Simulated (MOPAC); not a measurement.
**PM6-DH2 run of [CHAlCl3F2]− (SMILES F[C](F)(Cl)[AlH-]([Cl])[Cl])**

Wanted: an optimisation with harmonic vibrations of [CHAlCl3F2]−. 

The results are computed with MOPAC 23.2.5.

7 further runs of the same task are left out: 4 that didn't finish, 3 set aside as unsound or not needed.

### Step 1. The structure to begin with

[CHAlCl3F2]−: 8 atoms, total charge -1, spin state singlet. SMILES: `F[C](F)(Cl)[AlH-]([Cl])[Cl]`. The shape comes from a force field and isn't a relaxed structure. This is one conformer, not always the lowest. The run starts from this shape.

Bond lengths: F1–C2 1.381 Å, C2–F3 1.381 Å, C2–Cl4 1.778 Å, C2–Al5 1.991 Å, Al5–Cl6 2.210 Å, Al5–Cl7 2.211 Å, Al5–H8 1.597 Å. Some angles: F1–C2–F3 109.5°, F1–C2–Cl4 109.5°, F1–C2–Al5 109.5°, F3–C2–Cl4 109.5°, F3–C2–Al5 109.5°, Cl4–C2–Al5 109.5°, C2–Al5–Cl6 109.4°, C2–Al5–Cl7 109.5°, Cl6–Al5–Cl7 109.5°, C2–Al5–H8 109.4°.

### Step 2. An optimisation with harmonic vibrations at PM6-DH2

job.mop

```
CHARGE=-1 GNORM=0.05 CYCLES=200 EF PM6-DH2 AUX(PRECISION=6) THREADS=1
PM6-DH2 optimise+frequencies
F[C](F)(Cl)[AlH-]([Cl])[Cl]
F 1.493000 1 -0.105800 1 -1.279200 1
C 1.058100 1 -0.018500 1 0.029100 1
F 1.587000 1 1.115000 1 0.615600 1
Cl 1.592300 1 -1.455600 1 0.929000 1
Al -0.930400 1 0.083900 1 0.062400 1
Cl -1.585300 1 1.967700 1 -0.890700 1
Cl -1.776900 1 -1.634000 1 -1.042200 1
H -1.437800 1 0.047300 1 1.576100 1

PM6-DH2 OLDGEO CHARGE=-1 THERMO FORCE AUX(PRECISION=6) THREADS=1
vibrations at the optimised geometry
```

Run with:

```console
$ mopac job.mop
```

job.out:

```text
MOPAC v23.2.5
PM6-DH2 CALCULATION RESULTS

 *  PM6-DH2    - CORRECT DISPERSION AND HYDROGEN BOND TERMS USING PM6-DH2
 *
 *
 *
 *                 CHARGE ON SYSTEM = -1
 *
 *
 *
 *  EF         - USE EF ROUTINE FOR MINIMUM SEARCH
 *  THREADS=1  - MULTI-THREADING NOT USED
 *  CYCLES=    - DO A MAXIMUM OF 200 STEPS
 *  GNORM      - EXIT WHEN GRADIENT NORM DROPS BELOW 0.050
 *  AUX        - OUTPUT AUXILIARY INFORMATION
CHARGE=-1 GNORM=0.05 CYCLES=200 EF PM6-DH2 AUX(PRECISION=6) THREADS=1
 PM6-DH2 optimise+frequencies
 F[C](F)(Cl)[AlH-]([Cl])[Cl]
   ATOM   CHEMICAL          X               Y               Z
  NUMBER   SYMBOL      (ANGSTROMS)     (ANGSTROMS)     (ANGSTROMS)

     1       F          1.49300000  *  -0.10580000  *  -1.27920000  *
     2       C          1.05810000  *  -0.01850000  *   0.02910000  *
     3       F          1.58700000  *   1.11500000  *   0.61560000  *
[... 4 lines of this table left out ...]
     8       H         -1.43780000  *   0.04730000  *   1.57610000  *

          CARTESIAN COORDINATES

    NO.       ATOM           X           Y           Z

     1         F          1.4930     -0.1058     -1.2792
     2         C          1.0581     -0.0185      0.0291
     3         F          1.5870      1.1150      0.6156
[... 4 lines of this table left out ...]
     8         H         -1.4378      0.0473      1.5761

           Empirical Formula: C H F2 Cl3 Al  =     8 atoms

      MOLECULAR POINT GROUP   :   C1

      RHF CALCULATION, NO. OF DOUBLY OCCUPIED LEVELS = 22

          Geometry optimization using EF

          *********************************************
          *                                           *
          *                 WARNING                   *
          *                                           *
          *********************************************

          Dispersion parameters missing for Aluminum

          *********************************************
          *                                           *
          *              END OF WARNING               *
          *                                           *
          *********************************************

          DIAGONAL MATRIX USED AS START HESSIAN

 CYCLE:     1 TIME:   0.016 TIME LEFT:  2.00D  GRAD.:    92.079 HEAT: -275.7886
 CYCLE:     2 TIME:   0.023 TIME LEFT:  2.00D  GRAD.:    78.457 HEAT: -279.1152
 CYCLE:     3 TIME:   0.016 TIME LEFT:  2.00D  GRAD.:    40.638 HEAT: -280.7927
 CYCLE:     4 TIME:   0.023 TIME LEFT:  2.00D  GRAD.:    27.671 HEAT: -281.2521
 CYCLE:     5 TIME:   0.008 TIME LEFT:  2.00D  GRAD.:     8.794 HEAT: -281.6850
 CYCLE:     6 TIME:   0.008 TIME LEFT:  2.00D  GRAD.:     8.494 HEAT: -281.8677
 CYCLE:     7 TIME:   0.008 TIME LEFT:  2.00D  GRAD.:     8.053 HEAT: -281.9540
 CYCLE:     8 TIME:   0.023 TIME LEFT:  2.00D  GRAD.:    11.011 HEAT: -281.9627
 CYCLE:     9 TIME:   0.008 TIME LEFT:  2.00D  GRAD.:     5.044 HEAT: -282.0147
 CYCLE:    10 TIME:   0.008 TIME LEFT:  2.00D  GRAD.:     3.867 HEAT: -282.0366
 CYCLE:    11 TIME:   0.008 TIME LEFT:  2.00D  GRAD.:     3.511 HEAT: -282.0637
 CYCLE:    12 TIME:   0.008 TIME LEFT:  2.00D  GRAD.:     3.328 HEAT: -282.1167
 CYCLE:    13 TIME:   0.016 TIME LEFT:  2.00D  GRAD.:     4.025 HEAT: -282.1683
 CYCLE:    14 TIME:   0.008 TIME LEFT:  2.00D  GRAD.:     4.429 HEAT: -282.2112
 CYCLE:    15 TIME:   0.008 TIME LEFT:  2.00D  GRAD.:     4.126 HEAT: -282.2452
 CYCLE:    16 TIME:   0.008 TIME LEFT:  2.00D  GRAD.:     3.555 HEAT: -282.2858
 CYCLE:    17 TIME:   0.008 TIME LEFT:  2.00D  GRAD.:     2.803 HEAT: -282.3038
 CYCLE:    18 TIME:   0.016 TIME LEFT:  2.00D  GRAD.:     2.734 HEAT: -282.3288
[... 69 lines left out ...]
          FINAL HEAT OF FORMATION =       -283.12710 KCAL/MOL =   -1184.60378 KJ/MOL
[... 8 lines left out ...]
          MOLECULAR WEIGHT        =        184.3562         POINT GROUP:  Cs
[... 43 lines left out ...]
              NET ATOMIC CHARGES AND DIPOLE CONTRIBUTIONS
[... 7 lines left out ...]
 DIPOLE           X         Y         Z       TOTAL
[... 59 lines left out ...]
          HEAT OF FORMATION =    -283.127098 KCALS/MOLE
[... 11 lines left out ...]
 DIPOLE           X         Y         Z       TOTAL
[... 10 lines left out ...]
          MOLECULAR WEIGHT =  184.36
[... 70 lines left out ...]
          HEAT OF FORMATION =    -283.127098 KCALS/MOLE
[... 35 lines left out ...]
           MASS-WEIGHTED COORDINATE ANALYSIS (NORMAL COORDINATES)
[... 35 lines left out ...]
 TRANSITION DIPOLE   0.1486         F 3 -- Al5         +15.9% (999.0%)      0.0%
[... 7 lines left out ...]
 TRANSITION DIPOLE   0.2355         F 3 -- Al5         +16.3% (161.9%)      0.8%
[... 7 lines left out ...]
 TRANSITION DIPOLE   0.6352         C 2 -- Cl4         +16.2% (206.7%)      3.6%
[... 7 lines left out ...]
 TRANSITION DIPOLE   0.6277         F 1 -- Al5         +10.4% (161.5%)     44.2%
[... 7 lines left out ...]
 TRANSITION DIPOLE   0.5973         C 2 -- Al5         +15.8% (169.8%)      0.2%
[... 7 lines left out ...]
 TRANSITION DIPOLE   0.0457         C 2 -- Al5         +15.7% (155.2%)      0.0%
[... 8 lines left out ...]
 TRANSITION DIPOLE   3.2381         F 1 -- Al5         +13.4% (117.6%)     74.6%
[... 5 lines left out ...]
 VIBRATION          8    4A"         ATOM PAIR     ENERGY CONTRIBUTION    RADIAL
 FREQUENCY           357.50         F 1 -- F 3         +20.4% (134.2%)      0.0%
 TRANSITION DIPOLE   0.4703         C 2 -- Cl4         +16.4% (120.3%)      0.0%
 TRAVEL (Ang.)       0.1849         C 2 -- Al5         +15.4% (116.6%)      0.0%
 REDUCED MASS        5.5168         C 2 -- F 3         +12.5% (105.2%)      2.4%
 EFFECTIVE MASS     21.1378         F 1 -- C 2         +12.5% (105.2%)      2.2%
 FORCE CONSTANT      0.4154         F 1 -- Al5         +11.1% ( 99.2%)      8.9%
                            F 3 -- Al5         +11.1% ( 99.2%)      9.0%

 VIBRATION          9    5A'         ATOM PAIR     ENERGY CONTRIBUTION    RADIAL
 FREQUENCY           423.42         F 1 -- F 3         +23.4% ( 68.7%)    100.0%
 TRANSITION DIPOLE   1.2793         Cl4 -- Al5         +18.5% ( 61.1%)     71.3%
 TRAVEL (Ang.)       0.1350         C 2 -- Cl4         +15.5% ( 56.0%)     97.5%
 REDUCED MASS        8.7379         F 3 -- Al5          +8.8% ( 42.2%)      5.6%
 EFFECTIVE MASS     25.8898
 FORCE CONSTANT      0.9230

 VIBRATION         10    6A'         ATOM PAIR     ENERGY CONTRIBUTION    RADIAL
 FREQUENCY           539.94         Al5 -- Cl6         +21.2% ( 90.0%)     69.7%
 TRANSITION DIPOLE   4.2567         Al5 -- Cl7         +21.2% ( 90.0%)     69.8%
 TRAVEL (Ang.)       0.1082         F 1 -- Al5         +12.3% ( 68.6%)      0.3%
 REDUCED MASS       10.6699         F 3 -- Al5         +12.3% ( 68.6%)      0.3%
 EFFECTIVE MASS     33.9683         Cl4 -- Al5         +12.2% ( 68.3%)     55.0%
 FORCE CONSTANT      1.8327         C 2 -- Al5         +12.1% ( 68.0%)      2.2%

 VIBRATION         11    7A'         ATOM PAIR     ENERGY CONTRIBUTION    RADIAL
 FREQUENCY           591.24         C 2 -- Cl4         +17.6% ( 75.6%)     93.1%
 TRANSITION DIPOLE   2.1003         F 1 -- F 3         +14.2% ( 68.0%)    100.0%
 TRAVEL (Ang.)       0.2368         C 2 -- Al5         +13.8% ( 67.0%)     25.1%
 REDUCED MASS        2.0335         Al5 -- H 8         +13.1% ( 65.2%)      0.4%
 EFFECTIVE MASS     13.9864         F 1 -- C 2         +11.4% ( 60.8%)      0.9%
 FORCE CONSTANT      0.4188         C 2 -- F 3         +11.4% ( 60.8%)      0.7%

 VIBRATION         12    5A"         ATOM PAIR     ENERGY CONTRIBUTION    RADIAL
 FREQUENCY           591.76         Al5 -- Cl6         +19.1% ( 83.6%)     83.3%
 TRANSITION DIPOLE   5.1935         Al5 -- Cl7         +19.1% ( 83.6%)     83.2%
 TRAVEL (Ang.)       0.0939         Al5 -- H 8         +14.3% ( 72.3%)      0.0%
 REDUCED MASS       12.9262         C 2 -- Al5         +11.8% ( 65.8%)      0.0%
 EFFECTIVE MASS     28.3061         F 1 -- Al5         +11.8% ( 65.8%)     16.5%
 FORCE CONSTANT      2.6669         F 3 -- Al5         +11.8% ( 65.8%)     16.1%
                            Cl4 -- Al5         +11.8% ( 65.7%)      0.0%

 VIBRATION         13    8A'         ATOM PAIR     ENERGY CONTRIBUTION    RADIAL
 FREQUENCY           641.17         Al5 -- H 8         +24.7% ( 74.4%)      0.1%
 TRANSITION DIPOLE   0.5585         F 1 -- F 3         +16.2% ( 60.2%)    100.0%
 TRAVEL (Ang.)       0.3161         C 2 -- Cl4         +13.6% ( 55.1%)     81.5%
 REDUCED MASS        1.0528         C 2 -- Al5         +11.4% ( 50.5%)      2.4%
 EFFECTIVE MASS      7.6446
 FORCE CONSTANT      0.2550

 VIBRATION         14    6A"         ATOM PAIR     ENERGY CONTRIBUTION    RADIAL
 FREQUENCY           648.74         Al5 -- H 8         +91.7% ( 92.6%)      0.0%
 TRANSITION DIPOLE   0.5244         Al5 -- Cl6          +2.9% ( 16.5%)     98.2%
 TRAVEL (Ang.)       0.3300         Al5 -- Cl7          +2.9% ( 16.5%)     98.1%
 REDUCED MASS        0.9542         F 3 -- Al5          +0.5% (  7.2%)      2.6%
 EFFECTIVE MASS      3.0107
 FORCE CONSTANT      0.2366

 VIBRATION         15    9A'         ATOM PAIR     ENERGY CONTRIBUTION    RADIAL
 FREQUENCY           896.17         C 2 -- Al5         +24.6% ( 89.4%)     78.3%
 TRANSITION DIPOLE   2.9957         F 1 -- C 2         +19.5% ( 79.5%)     12.3%
 TRAVEL (Ang.)       0.1092         C 2 -- F 3         +19.5% ( 79.5%)     12.3%
 REDUCED MASS        6.3058         C 2 -- Cl4         +18.1% ( 76.7%)     80.4%
 EFFECTIVE MASS     15.3808
 FORCE CONSTANT      2.9838

 VIBRATION         16    7A"         ATOM PAIR     ENERGY CONTRIBUTION    RADIAL
 FREQUENCY          1268.30         C 2 -- F 3         +27.9% ( 85.8%)     81.3%
 TRANSITION DIPOLE   3.2936         F 1 -- C 2         +27.9% ( 85.8%)     81.9%
 TRAVEL (Ang.)       0.0912         C 2 -- Al5         +17.2% ( 67.4%)      0.0%
 REDUCED MASS        6.3874         C 2 -- Cl4         +17.2% ( 67.4%)      0.0%
 EFFECTIVE MASS     14.1773
 FORCE CONSTANT      6.0537

 VIBRATION         17   10A'         ATOM PAIR     ENERGY CONTRIBUTION    RADIAL
 FREQUENCY          1273.74         F 1 -- C 2         +26.2% ( 83.5%)     62.0%
 TRANSITION DIPOLE   3.0950         C 2 -- F 3         +26.2% ( 83.5%)     62.5%
 TRAVEL (Ang.)       0.0933         C 2 -- Al5         +18.6% ( 70.4%)     75.0%
 REDUCED MASS        6.0793         C 2 -- Cl4         +17.2% ( 67.6%)      3.2%
 EFFECTIVE MASS     14.4557
 FORCE CONSTANT      5.8112

 VIBRATION         18   11A'         ATOM PAIR     ENERGY CONTRIBUTION    RADIAL
 FREQUENCY          2580.75         Al5 -- H 8         +98.9% (100.0%)    100.0%
 TRANSITION DIPOLE   0.6438         C 2 -- Al5          +0.2% (  4.3%)     23.9%
 TRAVEL (Ang.)       0.1640         Cl4 -- Al5          +0.2% (  4.3%)      0.6%
 REDUCED MASS        0.9717         F 3 -- Al5          +0.2% (  4.3%)     40.5%
 EFFECTIVE MASS      1.3226
 FORCE CONSTANT      3.8130

      SYMMETRY NUMBER FOR POINT-GROUP Cs  =  1

          SYSTEM IS A GROUND STATE

 F[C](F)(Cl)[AlH-]([Cl])[Cl]
 vibrations at the optimised geometry

          MOLECULE IS NOT LINEAR

          THERE ARE 18 GENUINE VIBRATIONS IN THIS SYSTEM
          THIS THERMODYNAMICS CALCULATION IS LIMITED TO
          MOLECULES WHICH HAVE NO INTERNAL ROTATIONS

                    CALCULATED THERMODYNAMIC PROPERTIES
                                          *
   TEMP. (K)   PARTITION FUNCTION   H.O.F.    ENTHALPY  HEAT CAPACITY ENTROPY
                                   KCAL/MOL   CAL/MOLE    CAL/K/MOL  CAL/K/MOL

 298.00  VIB.     0.1316D+04                  3806.3127    22.0158    27.0457
         ROT.     0.9244D+06                   888.2803     2.9808    30.2788
         INT.     0.1216D+10                  4694.5930    24.9966    57.3245
[... 127 lines of this table left out ...]
         TOT.                     -279.886    9416.2039    33.3512   108.1931

   *: NOTE: HEATS OF FORMATION ARE RELATIVE TO THE
            ELEMENTS IN THEIR STANDARD STATE AT 298K
              (=  Standard Enthalpy of Formation).

            Hvib:  Zero-point energy is not included.
                   frequencies of less than zero cm-1 are not included.
            Hrot = (3/2)RT
            Htra = (3/2)RT + pV = (5/2)RT

            Heat capacity is Cp, not Cv

           FORCE CONSTANT IN CARTESIAN COORDINATES (Millidynes/A)

    ATOM   CHEMICAL       X               Y               Z
   NUMBER   SYMBOL  FORCE CONSTANT  FORCE CONSTANT  FORCE CONSTANT

      1       F        7.655400        0.922654        0.695011
      2       C        7.575243        7.449377        4.969842
      3       F        1.520855        7.057365        0.694845
[... 4 lines of this table left out ...]
      8       H        1.551503        2.464268        0.267375

 *                    *
 * JOB ENDED NORMALLY *
 *                    *

 TOTAL JOB TIME:             2.29 SECONDS

 == MOPAC DONE ==
```

Run time: 1.7 s. Hardware: 1 thread of Arm Neoverse N1, shared host.

### Step 3. Summary of results

Level: PM6-DH2.

| quantity | value |
| --- | --- |
| HOMO energy | -6.50 eV |
| LUMO energy | 4.11 eV |
| HOMO–LUMO gap | 10.61 eV |
| heat of formation | -283.1 kcal/mol |
| lowest harmonic wavenumber | 14 cm⁻¹ |
| highest harmonic wavenumber | 2581 cm⁻¹ |
| zero-point energy | 65.2 kJ/mol |

At the final geometry: Bond lengths: F1–C2 1.332 Å, C2–F3 1.332 Å, C2–Cl4 1.827 Å, C2–Al5 1.974 Å, Al5–Cl6 2.155 Å, Al5–Cl7 2.155 Å, Al5–H8 1.562 Å. Some angles: F1–C2–F3 104.5°, F1–C2–Cl4 109.5°, F1–C2–Al5 110.2°, F3–C2–Cl4 109.5°, F3–C2–Al5 110.2°, Cl4–C2–Al5 112.7°, C2–Al5–Cl6 100.8°, C2–Al5–Cl7 100.8°, Cl6–Al5–Cl7 110.6°, C2–Al5–H8 117.6°. All 18 modes are real, though the softest (14 cm⁻¹) is within numerical noise.
